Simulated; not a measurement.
# RaS (rocksalt): from the first guess to the electronic structure

Task: find the zero-pressure cell of RaS (rocksalt) and describe its electrons. The cell was built by placing the elements on the sites of a structure type; the runs don't test whether it is the stable form.

Method: DFT r²SCAN, scalar-relativistic, plane waves, PAW (the target; the first runs use scalar-relativistic PBE).

1 further run of the same task is left out (it didn't finish).

**1. The system as given**

The structure is cubic, space group Fm-3m (No. 225). Conventional cell: a = 7.123 Å, b = 7.123 Å, c = 7.123 Å, α = 90.00°, β = 90.00°, γ = 90.00°. Ra (site symmetry m-3m) is surrounded by 6 S at 3.56 Å. S (site symmetry m-3m) is surrounded by 6 Ra at 3.56 Å.

Structure file:

```cif
data_structure
_symmetry_space_group_name_H-M 'P 1'
_symmetry_Int_Tables_number 1
_cell_length_a 5.0365
_cell_length_b 5.0365
_cell_length_c 5.0365
_cell_angle_alpha 60.000
_cell_angle_beta 60.000
_cell_angle_gamma 60.000
_cell_volume 90.34
loop_
_atom_site_label
_atom_site_type_symbol
_atom_site_fract_x
_atom_site_fract_y
_atom_site_fract_z
_atom_site_occupancy
Ra1 Ra 0.50000 0.50000 0.50000 1
S1 S 0.00000 0.00000 0.00000 1
```

**2. The first run (PBE, 6×6×6 mesh)**

File input.yaml:

```yaml
crystal:
  lattice:
    - [0.0, 3.5613158457, 3.5613158457]
    - [3.5613158457, 0.0, 3.5613158457]
    - [3.5613158457, 3.5613158457, 0.0]
  atoms:
    - { symbol: Ra, position: [0.5, 0.5, 0.5] }
    - { symbol: S, position: [0.0, 0.0, 0.0] }
basis:
  ecutwfc: 600
  ecutrho_ratio: 5
kpoints:
  mp_grid: { grid: [6, 6, 6] }
hamiltonian:
  xc: pbe
scf:
  occupations: { method: gaussian, width: 0.05 }
output:
  forces: true
  stress: true
  eigenvalues: true
```

Command:

```
$ dft run input.yaml --threads 2 --pin off --max-ram 3072MiB --backend cpu --events-out ev --progress --plain --runs-dir out
```

Log (excerpt; [...] marks lines left out):

```text
Warning: RAYON_NUM_THREADS=2 ignored (pool sized by the plan → 2); use --threads N
[...]
Pseudopotentials: kind: paw
Pseudopotential: Ra, paw, valence charge 20, recommended cutoff 540 eV (normal), Ra.paw
Pseudopotential: S, paw, valence charge 6, recommended cutoff 420 eV (normal), S.paw
Functional definition: PBE
[...]
Crystal: 2 atoms, lattice volume = 90.336 Å³
Basis set: ecut = 600 eV, 2975 PW (Γ), exchange–correlation on 90×90×90 points (8 copies of the dense FFT grid, shifted against one another)
Bands: 17, of which v1, the nominal top of the filled ones, is band 13 counted from 1 (12 counted from 0)
Symmetry: 48 space group operations
Space group: Fm-3m (ITA 225), of the structure as read, at distance tolerance 4.5e-5 Å
k-points: 16 of 216
[...]
SCF iter   1: F=—  HF=-16263.996103 eV  |F-HF|=—  |Δ(HF+E_count)|=         —  Δρ=2.14e-2  dr2=6.77e-1  ethr=3.10e-3  ⟨swp⟩=7.9  Hψ=1760  notcnv=0
[...]
SCF iter   7: F=-16263.837131 eV  HF=-16263.837131 eV  |F-HF|=2.52e-9  |Δ(HF+E_count)|=   6.83e-7  Δρ=4.11e-6  dr2=2.61e-8  ethr=3.85e-10  ⟨swp⟩=8.6  Hψ=1683  notcnv=0
[...]
SCF converged after 7 iterations
Free energy (F): -16263.837131 eV
[...]
E sigma→0 (E₀):  -16263.837131 eV
Fermi energy:    5.886466 eV
[...]
--- Forces (eV/Å), atoms counted from 1 ---
  atom   1  Ra     0.00000000    -0.00000000     0.00000000
  atom   2  S     -0.00000000     0.00000000    -0.00000000
[...]
--- Stress (GPa, compression-positive) ---
       -5.086995       0.000000       0.000000
       -0.000000      -5.086995       0.000000
        0.000000      -0.000000      -5.086995
  P = ⅓ Tr σ = -5.0870 GPa (-50.870 kbar)
--- Band table (eV; the first three rows and the last of 16) ---
  k-point 0: bands = ["-57.9786", "-57.9786", "-57.9786", "-57.9719", "-57.9719", "-23.9015", "-5.4856", "-5.4856", "-5.4856", "-5.0554", "4.8707", "4.8707", "4.8707", "6.9009", "8.9271", "8.9271", "8.9271"]
[...]
```

Wall time 2.8 s (2 threads of AMD EPYC 7R43 (Zen 3), shared host); peak memory 0.58 GiB.

Result: volume 45.168 Å³/atom, pressure -5.09 GPa, mesh gap 2.03 eV.

**3. Stepping to 43.636 Å³/atom (PBE, 6×6×6 mesh)**

input.yaml: that of step 2 with these lines changed.

```diff
@@ -2,5 +2,5 @@
   lattice:
-    - [0.0, 3.5613158457, 3.5613158457]
-    - [3.5613158457, 0.0, 3.5613158457]
-    - [3.5613158457, 3.5613158457, 0.0]
+    - [0.0, 3.5205933114, 3.5205933114]
+    - [3.5205933114, 0.0, 3.5205933114]
+    - [3.5205933114, 3.5205933114, 0.0]
   atoms:
```

Command:

```
$ dft run input.yaml --threads 2 --pin off --max-ram 3072MiB --backend cpu --events-out ev --progress --plain --runs-dir out
```

Log (excerpt; [...] marks lines left out):

```text
Warning: RAYON_NUM_THREADS=2 ignored (pool sized by the plan → 2); use --threads N
[...]
[... 4 set-up lines as earlier in the session ...]
[...]
Crystal: 2 atoms, lattice volume = 87.273 Å³
Basis set: ecut = 600 eV, 2891 PW (Γ), exchange–correlation on 90×90×90 points (8 copies of the dense FFT grid, shifted against one another)
Bands: 17, of which v1, the nominal top of the filled ones, is band 13 counted from 1 (12 counted from 0)
[... 1 set-up line as earlier in the session ...]
Space group: Fm-3m (ITA 225), of the structure as read, at distance tolerance 4.4e-5 Å
k-points: 16 of 216
[...]
SCF iter   1: F=—  HF=-16264.094768 eV  |F-HF|=—  |Δ(HF+E_count)|=         —  Δρ=2.17e-2  dr2=6.82e-1  ethr=3.10e-3  ⟨swp⟩=7.8  Hψ=1747  notcnv=0
[...]
SCF iter   7: F=-16263.930168 eV  HF=-16263.930168 eV  |F-HF|=4.95e-9  |Δ(HF+E_count)|=   3.82e-7  Δρ=4.49e-6  dr2=3.13e-8  ethr=3.85e-10  ⟨swp⟩=8.9  Hψ=1749  notcnv=0
[...]
SCF converged after 7 iterations
Free energy (F): -16263.930168 eV
[...]
E sigma→0 (E₀):  -16263.930168 eV
Fermi energy:    6.229037 eV
[...]
--- Forces (eV/Å), atoms counted from 1 ---
  atom   1  Ra     0.00000000     0.00000000     0.00000000
  atom   2  S     -0.00000000    -0.00000000     0.00000000
[...]
--- Stress (GPa, compression-positive) ---
       -4.624241      -0.000000       0.000000
       -0.000000      -4.624241      -0.000000
       -0.000000       0.000000      -4.624241
  P = ⅓ Tr σ = -4.6242 GPa (-46.242 kbar)
--- Band table (eV; the first three rows and the last of 16) ---
  k-point 0: bands = ["-57.5476", "-57.5476", "-57.5476", "-57.5407", "-57.5407", "-23.4818", "-5.0704", "-5.0704", "-5.0704", "-4.8053", "5.1533", "5.1533", "5.1533", "7.3035", "9.2521", "9.2521", "9.2521"]
[...]
```

It took 1.4 s on 2 threads of AMD EPYC 7R43 (Zen 3), shared host; peak memory 0.57 GiB.

Result: volume 43.636 Å³/atom, pressure -4.62 GPa, mesh gap 2.15 eV.

**4. Stepping to 41.454 Å³/atom (PBE, 6×6×6 mesh)**

input.yaml: that of step 3 with these lines changed.

```diff
@@ -2,5 +2,5 @@
   lattice:
-    - [0.0, 3.5205933114, 3.5205933114]
-    - [3.5205933114, 0.0, 3.5205933114]
-    - [3.5205933114, 3.5205933114, 0.0]
+    - [0.0, 3.4609107085, 3.4609107085]
+    - [3.4609107085, 0.0, 3.4609107085]
+    - [3.4609107085, 3.4609107085, 0.0]
   atoms:
```

Command:

```
$ dft run input.yaml --threads 2 --pin off --max-ram 3072MiB --backend cpu --events-out ev --progress --plain --runs-dir out
```

Log (excerpt; [...] marks lines left out):

```text
Warning: RAYON_NUM_THREADS=2 ignored (pool sized by the plan → 2); use --threads N
[...]
[... 4 set-up lines as earlier in the session ...]
[...]
Crystal: 2 atoms, lattice volume = 82.909 Å³
Basis set: ecut = 600 eV, 2733 PW (Γ), exchange–correlation on 90×90×90 points (8 copies of the dense FFT grid, shifted against one another)
Bands: 17, of which v1, the nominal top of the filled ones, is band 13 counted from 1 (12 counted from 0)
[... 2 set-up lines as earlier in the session ...]
k-points: 16 of 216
[...]
SCF iter   1: F=—  HF=-16264.216758 eV  |F-HF|=—  |Δ(HF+E_count)|=         —  Δρ=2.23e-2  dr2=6.86e-1  ethr=3.10e-3  ⟨swp⟩=7.9  Hψ=1762  notcnv=0
[...]
SCF iter   7: F=-16264.044674 eV  HF=-16264.044674 eV  |F-HF|=6.58e-9  |Δ(HF+E_count)|=   1.06e-7  Δρ=5.08e-6  dr2=3.48e-8  ethr=3.85e-10  ⟨swp⟩=8.6  Hψ=1740  notcnv=0
[...]
SCF converged after 7 iterations
Free energy (F): -16264.044674 eV
[...]
E sigma→0 (E₀):  -16264.044674 eV
Fermi energy:    6.764517 eV
[...]
--- Forces (eV/Å), atoms counted from 1 ---
  atom   1  Ra     0.00000000    -0.00000000     0.00000000
  atom   2  S     -0.00000000    -0.00000000    -0.00000000
[...]
--- Stress (GPa, compression-positive) ---
       -3.732562      -0.000000       0.000000
        0.000000      -3.732562       0.000000
       -0.000000      -0.000000      -3.732562
  P = ⅓ Tr σ = -3.7326 GPa (-37.326 kbar)
--- Band table (eV; the first three rows and the last of 16) ---
  k-point 0: bands = ["-56.8860", "-56.8860", "-56.8860", "-56.8789", "-56.8789", "-22.8396", "-4.4347", "-4.4347", "-4.4347", "-4.4160", "5.5949", "5.5949", "5.5949", "7.9330", "9.7500", "9.7500", "9.7500"]
[...]
```

Run time: 1.3 s. Hardware: 2 threads of AMD EPYC 7R43 (Zen 3), shared host; peak memory 0.55 GiB.

In short: volume 41.454 Å³/atom, pressure -3.73 GPa, mesh gap 2.34 eV.

**5. Volume 39.382 Å³/atom (PBE, 6×6×6 mesh)**

input.yaml: that of step 4 with these lines changed.

```diff
@@ -2,5 +2,5 @@
   lattice:
-    - [0.0, 3.4609107085, 3.4609107085]
-    - [3.4609107085, 0.0, 3.4609107085]
-    - [3.4609107085, 3.4609107085, 0.0]
+    - [0.0, 3.4022398706, 3.4022398706]
+    - [3.4022398706, 0.0, 3.4022398706]
+    - [3.4022398706, 3.4022398706, 0.0]
   atoms:
```

Command:

```
$ dft run input.yaml --threads 2 --pin off --max-ram 3072MiB --backend cpu --events-out ev --progress --plain --runs-dir out
```

Log (excerpt; [...] marks lines left out):

```text
Warning: RAYON_NUM_THREADS=2 ignored (pool sized by the plan → 2); use --threads N
[...]
[... 4 set-up lines as earlier in the session ...]
[...]
Crystal: 2 atoms, lattice volume = 78.763 Å³
Basis set: ecut = 600 eV, 2685 PW (Γ), exchange–correlation on 90×90×90 points (8 copies of the dense FFT grid, shifted against one another)
Bands: 17, of which v1, the nominal top of the filled ones, is band 13 counted from 1 (12 counted from 0)
[... 1 set-up line as earlier in the session ...]
Space group: Fm-3m (ITA 225), of the structure as read, at distance tolerance 4.3e-5 Å
k-points: 16 of 216
[...]
SCF iter   1: F=—  HF=-16264.305096 eV  |F-HF|=—  |Δ(HF+E_count)|=         —  Δρ=2.28e-2  dr2=6.87e-1  ethr=3.10e-3  ⟨swp⟩=7.6  Hψ=1731  notcnv=0
[...]
SCF iter   7: F=-16264.126794 eV  HF=-16264.126794 eV  |F-HF|=2.37e-8  |Δ(HF+E_count)|=   1.31e-7  Δρ=6.21e-6  dr2=5.45e-8  ethr=3.85e-10  ⟨swp⟩=8.9  Hψ=1719  notcnv=0
[...]
SCF converged after 7 iterations
Free energy (F): -16264.126794 eV
[...]
E sigma→0 (E₀):  -16264.126794 eV
Fermi energy:    7.325156 eV
[...]
--- Forces (eV/Å), atoms counted from 1 ---
  atom   1  Ra     0.00000000    -0.00000000    -0.00000000
  atom   2  S     -0.00000000     0.00000000     0.00000000
[...]
--- Stress (GPa, compression-positive) ---
       -2.551852      -0.000000      -0.000000
       -0.000000      -2.551852       0.000000
       -0.000000      -0.000000      -2.551852
  P = ⅓ Tr σ = -2.5519 GPa (-25.519 kbar)
--- Band table (eV; the first three rows and the last of 16) ---
  k-point 0: bands = ["-56.1987", "-56.1987", "-56.1987", "-56.1914", "-56.1914", "-22.1751", "-4.0047", "-3.7763", "-3.7763", "-3.7763", "6.0637", "6.0637", "6.0637", "8.6009", "10.2662", "10.2662", "10.2662"]
[...]
```

Run time: 1.2 s. Hardware: 2 threads of AMD EPYC 7R43 (Zen 3), shared host; peak memory 0.55 GiB.

Read off: volume 39.382 Å³/atom, pressure -2.55 GPa, gap on the mesh 2.52 eV.

**6. Next volume: 37.413 Å³/atom (PBE, 6×6×6 mesh)**

input.yaml: that of step 5 with these lines changed.

```diff
@@ -2,5 +2,5 @@
   lattice:
-    - [0.0, 3.4022398706, 3.4022398706]
-    - [3.4022398706, 0.0, 3.4022398706]
-    - [3.4022398706, 3.4022398706, 0.0]
+    - [0.0, 3.3445636458, 3.3445636458]
+    - [3.3445636458, 0.0, 3.3445636458]
+    - [3.3445636458, 3.3445636458, 0.0]
   atoms:
```

Command:

```
$ dft run input.yaml --threads 2 --pin off --max-ram 3072MiB --backend cpu --events-out ev --progress --plain --runs-dir out
```

Log (excerpt; [...] marks lines left out):

```text
Warning: RAYON_NUM_THREADS=2 ignored (pool sized by the plan → 2); use --threads N
[...]
[... 4 set-up lines as earlier in the session ...]
[...]
Crystal: 2 atoms, lattice volume = 74.825 Å³
Basis set: ecut = 600 eV, 2445 PW (Γ), exchange–correlation on 90×90×90 points (8 copies of the dense FFT grid, shifted against one another)
Bands: 17, of which v1, the nominal top of the filled ones, is band 13 counted from 1 (12 counted from 0)
[... 1 set-up line as earlier in the session ...]
Space group: Fm-3m (ITA 225), of the structure as read, at distance tolerance 4.2e-5 Å
k-points: 16 of 216
[...]
SCF iter   1: F=—  HF=-16264.354768 eV  |F-HF|=—  |Δ(HF+E_count)|=         —  Δρ=2.32e-2  dr2=6.84e-1  ethr=3.10e-3  ⟨swp⟩=7.6  Hψ=1730  notcnv=0
[...]
SCF iter   7: F=-16264.171677 eV  HF=-16264.171677 eV  |F-HF|=2.61e-8  |Δ(HF+E_count)|=   1.32e-7  Δρ=6.42e-6  dr2=5.40e-8  ethr=3.85e-10  ⟨swp⟩=8.8  Hψ=1692  notcnv=0
[...]
SCF converged after 7 iterations
Free energy (F): -16264.171677 eV
[...]
E sigma→0 (E₀):  -16264.171677 eV
Fermi energy:    7.798759 eV
[...]
--- Forces (eV/Å), atoms counted from 1 ---
  atom   1  Ra     0.00000000    -0.00000000    -0.00000000
  atom   2  S     -0.00000000     0.00000000     0.00000000
[...]
--- Stress (GPa, compression-positive) ---
       -1.023242      -0.000000      -0.000000
       -0.000000      -1.023242      -0.000000
        0.000000      -0.000000      -1.023242
  P = ⅓ Tr σ = -1.0232 GPa (-10.232 kbar)
--- Band table (eV; the first three rows and the last of 16) ---
  k-point 0: bands = ["-55.4845", "-55.4845", "-55.4845", "-55.4771", "-55.4771", "-21.4878", "-3.5696", "-3.0944", "-3.0944", "-3.0944", "6.5613", "6.5613", "6.5613", "9.3096", "10.8018", "10.8018", "10.8018"]
[...]
```

Run time: 1.3 s. Hardware: 2 threads of AMD EPYC 7R43 (Zen 3), shared host; peak memory 0.54 GiB.

This gives: volume 37.413 Å³/atom, pressure -1.02 GPa, mesh gap 2.48 eV.

**7. Stepping to 36.353 Å³/atom (PBE, 6×6×6 mesh)**

input.yaml: that of step 6 with these lines changed.

```diff
@@ -2,5 +2,5 @@
   lattice:
-    - [0.0, 3.3445636458, 3.3445636458]
-    - [3.3445636458, 0.0, 3.3445636458]
-    - [3.3445636458, 3.3445636458, 0.0]
+    - [0.0, 3.3126955176, 3.3126955176]
+    - [3.3126955176, 0.0, 3.3126955176]
+    - [3.3126955176, 3.3126955176, 0.0]
   atoms:
```

Command:

```
$ dft run input.yaml --threads 2 --pin off --max-ram 3072MiB --backend cpu --events-out ev --progress --plain --runs-dir out
```

Log (excerpt; [...] marks lines left out):

```text
Warning: RAYON_NUM_THREADS=2 ignored (pool sized by the plan → 2); use --threads N
[...]
[... 4 set-up lines as earlier in the session ...]
[...]
Crystal: 2 atoms, lattice volume = 72.707 Å³
Basis set: ecut = 600 eV, 2421 PW (Γ), exchange–correlation on 90×90×90 points (8 copies of the dense FFT grid, shifted against one another)
Bands: 17, of which v1, the nominal top of the filled ones, is band 13 counted from 1 (12 counted from 0)
[... 2 set-up lines as earlier in the session ...]
k-points: 16 of 216
[...]
SCF iter   1: F=—  HF=-16264.363688 eV  |F-HF|=—  |Δ(HF+E_count)|=         —  Δρ=2.35e-2  dr2=6.82e-1  ethr=3.10e-3  ⟨swp⟩=7.6  Hψ=1744  notcnv=0
[...]
SCF iter   7: F=-16264.178563 eV  HF=-16264.178563 eV  |F-HF|=2.22e-8  |Δ(HF+E_count)|=   1.56e-8  Δρ=5.90e-6  dr2=4.38e-8  ethr=3.85e-10  ⟨swp⟩=8.8  Hψ=1677  notcnv=0
[...]
SCF converged after 7 iterations
Free energy (F): -16264.178563 eV
[...]
E sigma→0 (E₀):  -16264.178563 eV
Fermi energy:    8.077751 eV
[...]
--- Forces (eV/Å), atoms counted from 1 ---
  atom   1  Ra     0.00000000    -0.00000000     0.00000000
  atom   2  S     -0.00000000     0.00000000     0.00000000
[...]
--- Stress (GPa, compression-positive) ---
        0.009831      -0.000000       0.000000
        0.000000       0.009831       0.000000
       -0.000000       0.000000       0.009831
  P = ⅓ Tr σ = 0.0098 GPa (0.098 kbar)
--- Band table (eV; the first three rows and the last of 16) ---
  k-point 0: bands = ["-55.0724", "-55.0724", "-55.0724", "-55.0650", "-55.0650", "-21.0928", "-3.3150", "-2.7020", "-2.7020", "-2.7020", "6.8530", "6.8530", "6.8530", "9.7249", "11.1105", "11.1105", "11.1105"]
[...]
```

Wall time 1.2 s (2 threads of AMD EPYC 7R43 (Zen 3), shared host); peak memory 0.53 GiB.

In short: volume 36.353 Å³/atom, pressure 0.01 GPa, gap on the mesh 2.44 eV.

**8. First run at r²SCAN**

input.yaml: that of step 7 with these lines changed.

```diff
@@ -14,3 +14,3 @@
 hamiltonian:
-  xc: pbe
+  xc: r2scan
 scf:
```

Command:

```
$ dft run input.yaml --threads 2 --pin off --max-ram 3072MiB --backend cpu --events-out ev --progress --plain --runs-dir out
```

Log (excerpt; [...] marks lines left out):

```text
Warning: RAYON_NUM_THREADS=2 ignored (pool sized by the plan → 2); use --threads N
[...]
[... 2 set-up lines as earlier in the session ...]
Pseudopotential: S, paw, valence charge 6, recommended cutoff 500 eV (meta_gga), S.paw
Functional definition: r2SCAN
[...]
Crystal: 2 atoms, lattice volume = 72.707 Å³
Basis set: ecut = 600 eV, 2421 PW (Γ), exchange–correlation on 180×180×180 points (64 copies of the dense FFT grid, shifted against one another)
Bands: 17, of which v1, the nominal top of the filled ones, is band 13 counted from 1 (12 counted from 0)
[... 2 set-up lines as earlier in the session ...]
k-points: 16 of 216
[...]
SCF iter   1: F=—  HF=-16277.750762 eV  |F-HF|=—  |Δ(HF+E_count)|=         —  Δρ=2.30e-2  dr2=5.78e-1  dr2_τ=3.37e-3  ethr=2.21e-3  ⟨swp⟩=1.0  Hψ=2172  notcnv=0
[...]
SCF iter   7: F=-16277.783620 eV  HF=-16277.783620 eV  |F-HF|=4.44e-9  |Δ(HF+E_count)|=   3.64e-8  Δρ=2.57e-6  dr2=5.95e-9  dr2_τ=3.92e-10  ethr=3.85e-10  ⟨swp⟩=7.0  Hψ=1559  notcnv=0
[...]
SCF converged after 7 iterations
Free energy (F): -16277.783620 eV
[...]
E sigma→0 (E₀):  -16277.783620 eV
Fermi energy:    8.021963 eV
[...]
--- Forces (eV/Å), atoms counted from 1 ---
  atom   1  Ra     0.00000000    -0.00000000     0.00000000
  atom   2  S     -0.00000000     0.00000000     0.00000000
[...]
--- Stress (GPa, compression-positive) ---
       -0.056307      -0.000000      -0.000000
        0.000000      -0.056307      -0.000000
       -0.000000       0.000000      -0.056307
  P = ⅓ Tr σ = -0.0563 GPa (-0.563 kbar)
--- Band table (eV; the first three rows and the last of 16) ---
  k-point 0: bands = ["-56.4754", "-56.4754", "-56.4754", "-56.4665", "-56.4665", "-22.0032", "-3.9811", "-3.2116", "-3.2116", "-3.2116", "6.6206", "6.6206", "6.6206", "10.0854", "11.3311", "11.3311", "11.3311"]
[...]
```

Wall time 3.1 s (2 threads of AMD EPYC 7R43 (Zen 3), shared host); peak memory 0.88 GiB.

Read off: volume 36.353 Å³/atom, pressure -0.06 GPa, gap on the mesh 2.78 eV.

**9. Volume 36.208 Å³/atom**

input.yaml: that of step 8 with these lines changed.

```diff
@@ -2,5 +2,5 @@
   lattice:
-    - [0.0, 3.3126955176, 3.3126955176]
-    - [3.3126955176, 0.0, 3.3126955176]
-    - [3.3126955176, 3.3126955176, 0.0]
+    - [0.0, 3.3082726879, 3.3082726879]
+    - [3.3082726879, 0.0, 3.3082726879]
+    - [3.3082726879, 3.3082726879, 0.0]
   atoms:
```

Command:

```
$ dft run input.yaml --threads 2 --pin off --max-ram 3072MiB --backend cpu --events-out ev --progress --plain --runs-dir out
```

Log (excerpt; [...] marks lines left out):

```text
Warning: RAYON_NUM_THREADS=2 ignored (pool sized by the plan → 2); use --threads N
[...]
[... 4 set-up lines as earlier in the session ...]
[...]
Crystal: 2 atoms, lattice volume = 72.416 Å³
Basis set: ecut = 600 eV, 2421 PW (Γ), exchange–correlation on 180×180×180 points (64 copies of the dense FFT grid, shifted against one another)
Bands: 17, of which v1, the nominal top of the filled ones, is band 13 counted from 1 (12 counted from 0)
[... 2 set-up lines as earlier in the session ...]
k-points: 16 of 216
[...]
SCF iter   1: F=—  HF=-16277.750055 eV  |F-HF|=—  |Δ(HF+E_count)|=         —  Δρ=2.30e-2  dr2=5.78e-1  dr2_τ=3.42e-3  ethr=2.21e-3  ⟨swp⟩=1.0  Hψ=2169  notcnv=0
[...]
SCF iter   7: F=-16277.783559 eV  HF=-16277.783559 eV  |F-HF|=4.57e-9  |Δ(HF+E_count)|=   3.71e-8  Δρ=2.60e-6  dr2=6.08e-9  dr2_τ=3.90e-10  ethr=3.85e-10  ⟨swp⟩=7.0  Hψ=1568  notcnv=0
[...]
SCF converged after 7 iterations
Free energy (F): -16277.783559 eV
[...]
E sigma→0 (E₀):  -16277.783559 eV
Fermi energy:    8.062769 eV
[...]
--- Forces (eV/Å), atoms counted from 1 ---
  atom   1  Ra     0.00000000    -0.00000000     0.00000000
  atom   2  S     -0.00000000     0.00000000    -0.00000000
[...]
--- Stress (GPa, compression-positive) ---
        0.108032       0.000000       0.000000
        0.000000       0.108032      -0.000000
       -0.000000      -0.000000       0.108032
  P = ⅓ Tr σ = 0.1080 GPa (1.080 kbar)
--- Band table (eV; the first three rows and the last of 16) ---
  k-point 0: bands = ["-56.4167", "-56.4167", "-56.4167", "-56.4078", "-56.4078", "-21.9472", "-3.9449", "-3.1559", "-3.1559", "-3.1559", "6.6621", "6.6621", "6.6621", "10.1458", "11.3748", "11.3748", "11.3748"]
[...]
```

It took 3.1 s on 2 threads of AMD EPYC 7R43 (Zen 3), shared host; peak memory 0.87 GiB.

This gives: volume 36.208 Å³/atom, pressure 0.11 GPa, mesh gap 2.78 eV.

(Continued in part 2 of 2.)
